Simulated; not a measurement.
Debugging a rigid scan of one bond length of CH6BClSi, SMILES CB([SiH3])Cl (unnamed code's Python interface).

The script, `ch6bclsi.py`:
```python
"""Stretching a bond of CH6BClSi, the rest held rigid."""

import dft as az
from ase import Atoms
import numpy as np


def main() -> None:
    atoms = Atoms(["C", "B", "Si", "Cl", "H", "H", "H", "H", "H", "H"], positions=[
        [-0.70939, 2.354, -1.3192],
        [-0.87474, -0.51551, -0.79745],
        [1.2472, -1.94261, 1.75648],
        [-2.86649, -2.56602, -2.60779],
        [1.13344, 2.9827, -1.97322],
        [-1.31996, 3.51465, 0.3974],
        [-2.10985, 2.92053, -2.85704],
        [0.96942, -4.65735, 1.91124],
        [0.72149, -0.75494, 4.31645],
        [3.96629, -1.43239, 1.17842],
    ])
    geometry = az.Crystal.molecule_from_ase(atoms)

    symbols = [site.symbol for site in geometry.cartesian_sites]
    start = np.array([site.position_ang for site in geometry.cartesian_sites])
    axis = (start[2] - start[1]) / np.linalg.norm(start[2] - start[1])
    moving = [2, 7, 8, 9]
    lengths, energies = [1.683, 1.76, 1.836, 1.913, 1.989, 2.066, 2.142, 2.257], []
    for length in lengths:
        xyz = start.copy()
        xyz[moving] += (length - np.linalg.norm(start[2] - start[1])) * axis
        point = az.Crystal.molecule()
        for symbol, place in zip(symbols, xyz):
            point = point.atom(symbol, place.tolist())
        calc = (
            point.calculation()
            .basis(gaussian="6-31G*")
            .functional("cam_b3lyp")
        )
        rep = calc.run(threads=1, backend="cpu").report
        energies.append(rep["free_energy_ev"])
        print(f"r = {length:6.3f} A  E = {energies[-1]:.5f} eV  <S^2> = {abs(rep['mean_field']['state']['spin_squared']):.3f}")

    # quartic fit about the minimum
    fit = np.polynomial.Polynomial.fit(lengths, np.array(energies) - min(energies), 4).convert()
    roots = [r.real for r in fit.deriv().roots() if abs(r.imag) < 1e-9 and fit.deriv(2)(r.real) > 0]
    r_e = min(roots, key=lambda r: abs(r - lengths[int(np.argmin(energies))]))
    print(f"minimum of the fit at {r_e:.4f} A, force constant {fit.deriv(2)(r_e):.2f} eV/A^2")


if __name__ == "__main__":
    main()
```

```console
$ python ch6bclsi.py
r =  1.683 A  E = -22176.60762 eV  <S^2> = 0.000
r =  1.760 A  E = -22177.11743 eV  <S^2> = 0.000
r =  1.836 A  E = -22177.44185 eV  <S^2> = 0.000
r =  1.913 A  E = -22177.63623 eV  <S^2> = 0.000
r =  1.989 A  E = -22177.73043 eV  <S^2> = 0.000
r =  2.066 A  E = -22177.75377 eV  <S^2> = 0.000
r =  2.142 A  E = -22177.72539 eV  <S^2> = 0.000
r =  2.257 A  E = -22177.61733 eV  <S^2> = 0.000
minimum of the fit at 2.0582 A, force constant 8.79 eV/A^2
```

The script ran to its end, but the result can't be trusted. Why?

The fault: lengths in bohr are read as angstrom. The change:

```diff
--- before
+++ after
@@ -9,12 +9,12 @@
     atoms = Atoms(["C", "B", "Si", "Cl", "H", "H", "H", "H", "H", "H"], positions=[
-        [-0.70939, 2.354, -1.3192],
-        [-0.87474, -0.51551, -0.79745],
-        [1.2472, -1.94261, 1.75648],
-        [-2.86649, -2.56602, -2.60779],
-        [1.13344, 2.9827, -1.97322],
-        [-1.31996, 3.51465, 0.3974],
-        [-2.10985, 2.92053, -2.85704],
-        [0.96942, -4.65735, 1.91124],
-        [0.72149, -0.75494, 4.31645],
-        [3.96629, -1.43239, 1.17842],
+        [-0.3754, 1.2457, -0.6981],
+        [-0.4629, -0.2728, -0.422],
+        [0.66, -1.028, 0.9295],
+        [-1.5169, -1.3579, -1.38],
+        [0.5998, 1.5784, -1.0442],
+        [-0.6985, 1.8599, 0.2103],
+        [-1.1165, 1.5455, -1.5119],
+        [0.513, -2.4646, 1.0114],
+        [0.3818, -0.3995, 2.2842],
+        [2.0989, -0.758, 0.6236],
     ])
```

With that change:

```console
$ python ch6bclsi.py
r =  1.683 A  E = -22208.94090 eV  <S^2> = 0.000
r =  1.760 A  E = -22209.55227 eV  <S^2> = 0.000
r =  1.836 A  E = -22209.93898 eV  <S^2> = 0.000
r =  1.913 A  E = -22210.16490 eV  <S^2> = 0.000
r =  1.989 A  E = -22210.26447 eV  <S^2> = 0.000
r =  2.066 A  E = -22210.27169 eV  <S^2> = 0.000
r =  2.142 A  E = -22210.20998 eV  <S^2> = 0.000
r =  2.257 A  E = -22210.02534 eV  <S^2> = 0.000
minimum of the fit at 2.0334 A, force constant 13.07 eV/A^2
```

What to keep in mind:
- Total energies depend on the basis set; only differences at equal settings carry meaning.
- The rest of the molecule is held rigid at a force-field or estimated start geometry, and the basis set is modest; single-reference methods fail as a bond breaks.
- The orbitals are restricted, so S² is zero by construction.
- The whole script took 26 s on 1 thread of Arm Neoverse V1, with other jobs on the host, peak memory 0.24 GiB.

(Lines on the test bed's own set-up are left out of the output.)
